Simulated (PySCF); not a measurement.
# C4H9BFLi, a cluster of ions: NMR shifts

Aim: the NMR shifts of `[BH3-][C@H]1C[C@H](F)C1` with `[Li+]`.

Programs: PySCF 2.14.0. All values are calculated, for the isolated system unless a continuum is named. Atoms count from 0, parts from 1.

## (1) The system as given

16 atoms, charge 0, multiplicity 1; geometry: GFN2-xTB, MD frame. Parts: 1 = atoms 0–14, `[BH3-][C@H]1C[C@H](F)C1`, charge -1; 2 = atom 15, `[Li+]`, charge 1.

## (2) Nuclear shieldings: 250 fs

What the job is given:

```
{"job": {"kind": "nmr", "xc": "PBE0", "basis": "pcSseg-1", "pop": false}, "charge": 0, "multiplicity": 1, "parts": [{"atoms": "0-14", "charge": -1, "multiplicity": 1}, {"atoms": "15-15", "charge": 1, "multiplicity": 1}]}
B      1.758758    -0.202438    -0.796335
C      0.624666    -0.685231     0.289330
C     -0.048907     0.476716     1.065473
C     -1.289183     0.263154     0.227326
F     -2.449528     0.255326     0.950728
C     -0.767516    -1.083986    -0.274164
H      2.794078     0.175463    -0.109630
H      2.070948    -1.028760    -1.586957
H      1.368903     0.849911    -1.424730
H      1.075232    -1.438627     0.912032
H      0.437244     1.437423     1.005840
H     -0.263566     0.186195     2.112379
H     -1.440615     0.988466    -0.592883
H     -1.221523    -1.854931     0.319580
H     -0.781974    -1.261905    -1.332785
Li     2.282541     1.748893    -0.503260
```

With the program's defaults for keys left out, this is: GIAO PBE0/pcSseg-1 NMR shielding, non-relativistic, gas phase.

Started as:

```
$ OMP_NUM_THREADS=1 python cluster_run.py task.json out
```

One launch serves the whole session: the jobs run in the order shown.

The log of the run:

```text
coarse grid: 13176 points
cycle   1  E = -289.5187794255  dE =  7.021e-01  |g| = 5.960e-01  |ddm| = 3.386e+00
cycle   2  E = -289.4951778806  dE =  2.360e-02  |g| = 7.231e-01  |ddm| = 1.232e+00
cycle   3  E = -289.6079297487  dE = -1.128e-01  |g| = 6.196e-02  |ddm| = 6.417e-01
cycle   4  E = -289.6086094172  dE = -6.797e-04  |g| = 2.663e-02  |ddm| = 6.069e-02
cycle   5  E = -289.6087761143  dE = -1.667e-04  |g| = 5.377e-03  |ddm| = 2.617e-02
cycle   6  E = -289.6087811984  dE = -5.084e-06  |g| = 2.376e-03  |ddm| = 6.647e-03
final grid: 126840 points
cycle   7  E = -289.6526118266  dE = -6.654e-05  |g| = 1.138e-02  |ddm| = 3.888e-02
cycle   8  E = -289.6525838456  dE =  2.798e-05  |g| = 1.642e-02  |ddm| = 2.403e-02
cycle   9  E = -289.6526432436  dE = -5.940e-05  |g| = 1.116e-03  |ddm| = 1.355e-02
cycle  10  E = -289.6526434634  dE = -2.198e-07  |g| = 3.134e-04  |ddm| = 1.133e-03
cycle  11  E = -289.6526434789  dE = -1.554e-08  |g| = 6.086e-05  |ddm| = 2.713e-04
cycle  12  E = -289.6526434797  dE = -8.150e-10  |g| = 2.056e-05  |ddm| = 7.311e-05
converged SCF energy = -289.6526434797

GIAO shielding tensors (ppm)
atom      isotropic    diamagn.    paramagn.     s11        s22        s33       span
  0 B      116.353     185.677     -69.324    109.908    115.729    123.422     13.515
  1 C      175.623     247.126     -71.503    161.190    177.939    187.739     26.549
  2 C      142.128     250.926    -108.797    123.708    137.649    165.027     41.319
  3 C       99.184     246.208    -147.024     63.286     81.480    152.786     89.500
  4 F      355.774     470.195    -114.421    308.180    373.083    386.059     77.879
  5 C      151.869     250.572     -98.702    136.449    148.702    170.457     34.007
  6 H       30.494      29.136       1.359     27.055     30.464     33.964      6.909
  7 H       29.292      28.459       0.833     27.369     27.784     32.723      5.354
  8 H       31.481      31.567      -0.086     28.738     31.668     34.039      5.301
  9 H       30.390      31.495      -1.105     26.286     28.768     36.116      9.830
 10 H       31.064      32.869      -1.805     27.771     29.768     35.653      7.882
 11 H       28.463      29.969      -1.506     26.382     26.716     32.291      5.909
 12 H       26.437      30.148      -3.711     21.993     28.012     29.306      7.313
 13 H       29.653      30.560      -0.907     27.267     27.720     33.973      6.706
 14 H       29.730      30.690      -0.961     26.072     28.176     34.942      8.870
 15 Li      88.816     101.018     -12.202     80.371     88.290     97.786     17.414

== part 1 alone, relaxed ==
coarse grid: 12096 points
cycle   1  E = -282.0031018906  dE =  5.385e-01  |g| = 6.674e-01  |ddm| = 3.278e+00
cycle   2  E = -281.9727922522  dE =  3.031e-02  |g| = 8.067e-01  |ddm| = 1.754e+00
cycle   3  E = -282.1260253969  dE = -1.532e-01  |g| = 6.610e-02  |ddm| = 9.302e-01
cycle   4  E = -282.1269272111  dE = -9.018e-04  |g| = 2.581e-02  |ddm| = 7.466e-02
cycle   5  E = -282.1270856721  dE = -1.585e-04  |g| = 4.274e-03  |ddm| = 2.499e-02
cycle   6  E = -282.1270887460  dE = -3.074e-06  |g| = 2.140e-03  |ddm| = 6.437e-03
final grid: 115992 points
cycle   7  E = -282.1715886424  dE = -3.616e-05  |g| = 1.151e-02  |ddm| = 3.181e-02
cycle   8  E = -282.1715558282  dE =  3.281e-05  |g| = 1.726e-02  |ddm| = 2.576e-02
cycle   9  E = -282.1716196711  dE = -6.384e-05  |g| = 1.088e-03  |ddm| = 1.454e-02
cycle  10  E = -282.1716198945  dE = -2.234e-07  |g| = 2.542e-04  |ddm| = 1.071e-03
cycle  11  E = -282.1716199044  dE = -9.900e-09  |g| = 5.664e-05  |ddm| = 2.252e-04
cycle  12  E = -282.1716199051  dE = -6.941e-10  |g| = 1.843e-05  |ddm| = 6.510e-05
converged SCF energy = -282.1716199051

GIAO shielding tensors (ppm)
atom      isotropic    diamagn.    paramagn.     s11        s22        s33       span
  0 B      132.675     184.216     -51.541    120.207    125.467    152.350     32.142
  1 C      171.370     242.030     -70.660    160.593    176.266    177.251     16.659
  2 C      145.526     249.749    -104.224    128.097    138.598    169.881     41.783
  3 C       90.787     247.497    -156.709     49.371     70.402    152.589    103.218
  4 F      359.374     471.942    -112.568    308.613    371.833    397.675     89.062
  5 C      145.496     249.752    -104.256    128.016    138.591    169.881     41.865
  6 H       30.917      29.934       0.982     28.528     29.247     34.976      6.448
  7 H       30.922      29.940       0.981     28.533     29.248     34.985      6.452
  8 H       31.164      30.101       1.063     29.013     30.020     34.458      5.445
  9 H       30.510      31.199      -0.690     26.667     28.935     35.928      9.260
 10 H       29.859      30.928      -1.069     26.718     28.380     34.480      7.762
 11 H       29.733      31.004      -1.271     27.596     27.893     33.710      6.114
 12 H       26.493      30.656      -4.163     21.889     27.335     30.255      8.366
 13 H       29.731      31.001      -1.270     27.596     27.890     33.708      6.112
 14 H       29.856      30.925      -1.069     26.719     28.376     34.473      7.755

== part 2 alone, relaxed ==
coarse grid: 1080 points
cycle   1  E = -7.2615756402  dE =  1.811e-01  |g| = 1.526e-02  |ddm| = 6.120e-01
cycle   2  E = -7.2616296107  dE = -5.397e-05  |g| = 2.496e-04  |ddm| = 1.639e-02
cycle   3  E = -7.2616296253  dE = -1.457e-08  |g| = 5.202e-07  |ddm| = 2.470e-04
final grid: 10848 points
cycle   4  E = -7.2588580702  dE = -9.277e-08  |g| = 1.105e-05  |ddm| = 5.274e-04
cycle   5  E = -7.2588580702  dE = -2.894e-11  |g| = 1.990e-07  |ddm| = 8.075e-06
converged SCF energy = -7.2588580702

GIAO shielding tensors (ppm)
atom      isotropic    diamagn.    paramagn.     s11        s22        s33       span
  0 Li      95.155      95.155      -0.000     95.155     95.155     95.155      0.000
```

Run time: 25 s. Hardware: 1 thread of Arm Neoverse V2, shared host; peak memory 0.73 GiB.

Shifts follow as δ = σ(reference) − σ, with reference shieldings (ppm) from runs at the same level and on the same kind of geometry: 1H TMS 31.72, 13C TMS 186.9, 19F CFCl3 170.9, 11B BF3·OEt2 100.1. The references are single molecules in the gas phase, so shifts against H2O, NH3, PH3, H3PO4 or CFCl3 are not on the usual liquid scales and can be off by tens of ppm. Each atom is listed at this fixed geometry, with no averaging over motion; a spectrum would average atoms that exchange fast.

| atoms | environment | σ (ppm) | δ (ppm) |
| --- | --- | --- | --- |
| C3 | carbon bonded to 2 C, F, H | 99.2 | 87.7 |
| C2 | carbon bonded to 2 C, 2 H | 142.1 | 44.8 |
| C5 | carbon bonded to 2 C, 2 H | 151.9 | 35.1 |
| C1 | carbon bonded to 2 C, B, H | 175.6 | 11.3 |
| H12 | hydrogen on a carbon bonded to 2 C, F | 26.44 | 5.28 |
| H11 | hydrogen on a carbon bonded to 2 C | 28.46 | 3.25 |
| H7 |  | 29.29 | 2.42 |
| H13 | hydrogen on a carbon bonded to 2 C | 29.65 | 2.06 |
| H14 | hydrogen on a carbon bonded to 2 C | 29.73 | 1.99 |
| H9 | hydrogen on a carbon bonded to 2 C, B | 30.39 | 1.33 |
| H6 | bridging hydrogen | 30.49 | 1.22 |
| H10 | hydrogen on a carbon bonded to 2 C | 31.06 | 0.65 |
| H8 | bridging hydrogen | 31.48 | 0.24 |
| B0 |  | 116.4 | -16.3 |
| F4 | fluorine bonded to C | 355.8 | -184.8 |
| Li15 |  | 88.8 | – |

Ring of atoms C1, C2, C3, C5: NICS(0) -2.3, NICS(1) -1.3, NICS(1)zz 1.7 ppm (means of both faces).

## (3) Nuclear shieldings: 400 fs

What the job is given:

```
{"job": {"kind": "nmr", "xc": "PBE0", "basis": "pcSseg-1", "pop": false}, "charge": 0, "multiplicity": 1, "parts": [{"atoms": "0-14", "charge": -1, "multiplicity": 1}, {"atoms": "15-15", "charge": 1, "multiplicity": 1}]}
B      1.744072    -0.107857    -1.012345
C      0.707109    -0.563281     0.161582
C      0.147219     0.444280     1.141613
C     -1.214729     0.431886     0.401147
F     -2.328414     0.371253     1.195040
C     -0.734730    -0.836612    -0.290568
H      2.785511     0.398842    -0.463566
H      2.027248    -1.006334    -1.677730
H      1.201148     0.924260    -1.735565
H      1.062488    -1.458226     0.660044
H      0.688914     1.379438     1.217879
H      0.000730     0.076720     2.157632
H     -1.329922     1.280720    -0.257708
H     -1.209911    -1.713826     0.170662
H     -0.955045    -0.870198    -1.334210
Li     2.149091     1.863520    -0.837775
```

Level: GIAO PBE0/pcSseg-1 NMR shielding, non-relativistic, gas phase.

The log of the run:

```text
coarse grid: 13176 points
cycle   1  E = -289.5150525801  dE =  7.297e-01  |g| = 5.920e-01  |ddm| = 3.399e+00
cycle   2  E = -289.4892823208  dE =  2.577e-02  |g| = 7.234e-01  |ddm| = 1.235e+00
cycle   3  E = -289.6030122772  dE = -1.137e-01  |g| = 5.879e-02  |ddm| = 6.489e-01
cycle   4  E = -289.6036438933  dE = -6.316e-04  |g| = 2.519e-02  |ddm| = 5.986e-02
cycle   5  E = -289.6037971172  dE = -1.532e-04  |g| = 5.615e-03  |ddm| = 2.518e-02
cycle   6  E = -289.6038024422  dE = -5.325e-06  |g| = 2.490e-03  |ddm| = 6.746e-03
final grid: 126840 points
cycle   7  E = -289.6475703255  dE = -7.086e-05  |g| = 1.211e-02  |ddm| = 4.020e-02
cycle   8  E = -289.6475370140  dE =  3.331e-05  |g| = 1.776e-02  |ddm| = 2.559e-02
cycle   9  E = -289.6476050889  dE = -6.807e-05  |g| = 1.089e-03  |ddm| = 1.454e-02
cycle  10  E = -289.6476053027  dE = -2.138e-07  |g| = 3.409e-04  |ddm| = 1.200e-03
cycle  11  E = -289.6476053217  dE = -1.894e-08  |g| = 6.419e-05  |ddm| = 2.985e-04
cycle  12  E = -289.6476053225  dE = -8.743e-10  |g| = 2.128e-05  |ddm| = 7.171e-05
converged SCF energy = -289.6476053225

GIAO shielding tensors (ppm)
atom      isotropic    diamagn.    paramagn.     s11        s22        s33       span
  0 B      115.243     185.611     -70.369    106.886    116.217    122.625     15.738
  1 C      180.013     246.195     -66.182    169.580    182.530    187.929     18.349
  2 C      142.835     250.914    -108.080    123.423    138.099    166.982     43.560
  3 C      100.304     246.868    -146.563     60.366     83.170    157.378     97.012
  4 F      367.649     470.045    -102.397    330.528    385.412    387.006     56.479
  5 C      149.714     250.226    -100.513    129.866    143.583    175.692     45.826
  6 H       30.782      29.171       1.612     27.164     31.008     34.175      7.011
  7 H       29.546      28.800       0.745     27.499     28.147     32.991      5.493
  8 H       30.415      29.954       0.461     27.501     30.835     32.910      5.409
  9 H       30.110      31.102      -0.992     25.842     28.407     36.080     10.239
 10 H       30.596      32.381      -1.785     27.058     29.230     35.499      8.441
 11 H       28.833      30.309      -1.475     26.744     27.048     32.708      5.963
 12 H       26.993      31.123      -4.129     22.452     27.921     30.607      8.155
 13 H       29.005      30.157      -1.152     26.434     27.198     33.382      6.948
 14 H       29.961      31.173      -1.211     26.652     28.140     35.092      8.440
 15 Li      88.509     100.920     -12.411     80.116     88.276     97.137     17.021
```

Run time: 14 s. Hardware: 1 thread of Arm Neoverse V2, shared host; peak memory 0.8 GiB.

In short: δ C3 86.6, C2 44.1, C5 37.2, C1 6.9, H12 4.72, H11 2.88 ppm.

## (4) Nuclear shieldings: 550 fs

What the job is given:

```
{"job": {"kind": "nmr", "xc": "PBE0", "basis": "pcSseg-1", "pop": false}, "charge": 0, "multiplicity": 1, "parts": [{"atoms": "0-14", "charge": -1, "multiplicity": 1}, {"atoms": "15-15", "charge": 1, "multiplicity": 1}]}
B      1.455097    -0.101991    -1.165809
C      0.544938    -0.660732     0.084591
C      0.004768     0.412482     1.092822
C     -1.340828     0.241736     0.526568
F     -2.350379     0.053994     1.458603
C     -0.897520    -0.989840    -0.261883
H      2.616139     0.241656    -0.664356
H      1.551094    -0.830804    -2.061353
H      0.956549     1.031732    -1.587262
H      1.083982    -1.467095     0.614429
H      0.363726     1.440978     0.946523
H      0.030546     0.097735     2.136414
H     -1.687865     1.023957    -0.194715
H     -1.228449    -1.927793     0.202482
H     -1.161104    -1.022138    -1.321820
Li     2.164903     1.822439    -0.686626
```

With the program's defaults for keys left out, this is: GIAO PBE0/pcSseg-1 NMR shielding, non-relativistic, gas phase.

The log of the run:

```text
coarse grid: 13176 points
cycle   1  E = -289.5183515305  dE =  6.835e-01  |g| = 5.950e-01  |ddm| = 3.397e+00
cycle   2  E = -289.4913374336  dE =  2.701e-02  |g| = 7.367e-01  |ddm| = 1.249e+00
cycle   3  E = -289.6074005117  dE = -1.161e-01  |g| = 6.353e-02  |ddm| = 6.542e-01
cycle   4  E = -289.6081193697  dE = -7.189e-04  |g| = 2.744e-02  |ddm| = 6.205e-02
cycle   5  E = -289.6082938310  dE = -1.745e-04  |g| = 6.072e-03  |ddm| = 2.717e-02
cycle   6  E = -289.6083004660  dE = -6.635e-06  |g| = 2.552e-03  |ddm| = 7.266e-03
final grid: 126840 points
cycle   7  E = -289.6502237279  dE = -5.457e-05  |g| = 1.184e-02  |ddm| = 4.109e-02
cycle   8  E = -289.6501899483  dE =  3.378e-05  |g| = 1.756e-02  |ddm| = 2.562e-02
cycle   9  E = -289.6502578674  dE = -6.792e-05  |g| = 1.142e-03  |ddm| = 1.429e-02
cycle  10  E = -289.6502581165  dE = -2.491e-07  |g| = 2.910e-04  |ddm| = 1.146e-03
cycle  11  E = -289.6502581293  dE = -1.281e-08  |g| = 6.943e-05  |ddm| = 2.582e-04
cycle  12  E = -289.6502581304  dE = -1.044e-09  |g| = 2.152e-05  |ddm| = 7.692e-05
cycle  13  E = -289.6502581305  dE = -1.081e-10  |g| = 4.233e-06  |ddm| = 1.995e-05
converged SCF energy = -289.6502581305

GIAO shielding tensors (ppm)
atom      isotropic    diamagn.    paramagn.     s11        s22        s33       span
  0 B      115.713     186.252     -70.539    106.500    115.091    125.549     19.049
  1 C      173.126     246.797     -73.671    161.388    175.007    182.983     21.595
  2 C      143.166     251.096    -107.930    120.786    140.316    168.395     47.608
  3 C       98.144     247.436    -149.292     61.222     79.278    153.933     92.712
  4 F      352.090     470.395    -118.305    307.851    359.190    389.228     81.377
  5 C      148.535     250.433    -101.898    130.841    140.658    174.106     43.264
  6 H       30.637      29.362       1.275     26.963     30.674     34.275      7.312
  7 H       29.597      29.005       0.592     27.537     28.208     33.045      5.507
  8 H       30.884      30.866       0.018     28.275     31.119     33.258      4.983
  9 H       29.627      30.748      -1.121     25.959     27.828     35.094      9.134
 10 H       30.414      32.145      -1.730     27.387     28.871     34.984      7.598
 11 H       28.696      30.188      -1.492     26.620     27.029     32.439      5.820
 12 H       26.123      29.738      -3.615     21.810     27.857     28.701      6.892
 13 H       28.864      29.888      -1.024     26.315     26.924     33.353      7.038
 14 H       29.379      30.488      -1.109     26.044     27.997     34.097      8.053
 15 Li      89.299     100.686     -11.387     81.559     89.104     97.234     15.675
```

It took 15 s on 1 thread of Arm Neoverse V2, shared host; peak memory 0.81 GiB.

In short: δ C3 88.8, C2 43.8, C5 38.4, C1 13.8, H12 5.59, H11 3.02 ppm.

## (5) Shielding tensors: 700 fs

What the job is given:

```
{"job": {"kind": "nmr", "xc": "PBE0", "basis": "pcSseg-1", "pop": false}, "charge": 0, "multiplicity": 1, "parts": [{"atoms": "0-14", "charge": -1, "multiplicity": 1}, {"atoms": "15-15", "charge": 1, "multiplicity": 1}]}
B      1.385398    -0.051569    -1.169071
C      0.435763    -0.544734     0.094026
C      0.097525     0.416010     1.254261
C     -1.341677     0.461610     0.735691
F     -2.356677     0.322160     1.694135
C     -1.051295    -0.698769    -0.202549
H      2.563930     0.070963    -0.703886
H      1.422604    -0.770115    -2.145657
H      1.009313     1.153629    -1.444796
H      0.853544    -1.495437     0.509440
H      0.658741     1.363126     1.255373
H      0.163070    -0.019468     2.270366
H     -1.613724     1.415217     0.246825
H     -1.492017    -1.683469     0.101175
H     -1.328123    -0.474297    -1.232601
Li     2.288044     1.801550    -0.503745
```

With the program's defaults for keys left out, this is: GIAO PBE0/pcSseg-1 NMR shielding, non-relativistic, gas phase.

The log of the run:

```text
coarse grid: 13176 points
cycle   1  E = -289.5206363670  dE =  5.803e-01  |g| = 6.004e-01  |ddm| = 3.370e+00
cycle   2  E = -289.4875793918  dE =  3.306e-02  |g| = 7.657e-01  |ddm| = 1.263e+00
cycle   3  E = -289.6106409166  dE = -1.231e-01  |g| = 6.416e-02  |ddm| = 6.623e-01
cycle   4  E = -289.6113784194  dE = -7.375e-04  |g| = 2.881e-02  |ddm| = 6.440e-02
cycle   5  E = -289.6115674314  dE = -1.890e-04  |g| = 7.329e-03  |ddm| = 2.980e-02
cycle   6  E = -289.6115779462  dE = -1.051e-05  |g| = 2.540e-03  |ddm| = 8.225e-03
cycle   7  E = -289.6115793970  dE = -1.451e-06  |g| = 2.476e-04  |ddm| = 2.103e-03
final grid: 126840 points
cycle   8  E = -289.6520103988  dE = -5.776e-05  |g| = 8.674e-03  |ddm| = 3.824e-02
cycle   9  E = -289.6519932901  dE =  1.711e-05  |g| = 1.269e-02  |ddm| = 1.916e-02
cycle  10  E = -289.6520297597  dE = -3.647e-05  |g| = 1.093e-03  |ddm| = 1.047e-02
cycle  11  E = -289.6520299948  dE = -2.351e-07  |g| = 2.473e-04  |ddm| = 1.030e-03
cycle  12  E = -289.6520300038  dE = -9.034e-09  |g| = 7.339e-05  |ddm| = 2.170e-04
cycle  13  E = -289.6520300050  dE = -1.141e-09  |g| = 1.979e-05  |ddm| = 7.525e-05
cycle  14  E = -289.6520300050  dE = -9.527e-11  |g| = 3.250e-06  |ddm| = 1.841e-05
converged SCF energy = -289.6520300050

GIAO shielding tensors (ppm)
atom      isotropic    diamagn.    paramagn.     s11        s22        s33       span
  0 B      120.822     185.680     -64.858    113.910    119.022    129.533     15.623
  1 C      173.313     246.084     -72.771    163.779    171.843    184.317     20.537
  2 C      140.047     251.181    -111.134    121.951    134.040    164.150     42.198
  3 C       93.011     246.514    -153.503     51.643     78.695    148.696     97.053
  4 F      352.247     469.922    -117.675    297.507    374.952    384.283     86.776
  5 C      147.391     249.641    -102.250    127.241    140.640    174.293     47.053
  6 H       30.847      29.426       1.421     27.630     30.510     34.402      6.772
  7 H       29.054      27.982       1.072     27.001     27.540     32.620      5.620
  8 H       31.314      31.011       0.303     28.626     31.251     34.065      5.439
  9 H       29.168      30.517      -1.349     25.549     27.529     34.424      8.875
 10 H       30.700      32.287      -1.587     27.505     29.596     34.999      7.494
 11 H       28.288      29.605      -1.317     26.162     26.565     32.137      5.975
 12 H       26.080      30.010      -3.930     21.535     27.385     29.319      7.784
 13 H       28.204      28.908      -0.704     25.499     26.202     32.911      7.412
 14 H       29.262      30.400      -1.139     25.899     28.138     33.748      7.850
 15 Li      90.149     100.430     -10.281     83.289     89.148     98.011     14.721
```

Wall time 15 s (1 thread of Arm Neoverse V2, shared host); peak memory 0.81 GiB.

In short: δ C3 93.9, C2 46.9, C5 39.5, C1 13.6, H12 5.64, H13 3.51 ppm.

(Continued in part 2 of 2.)
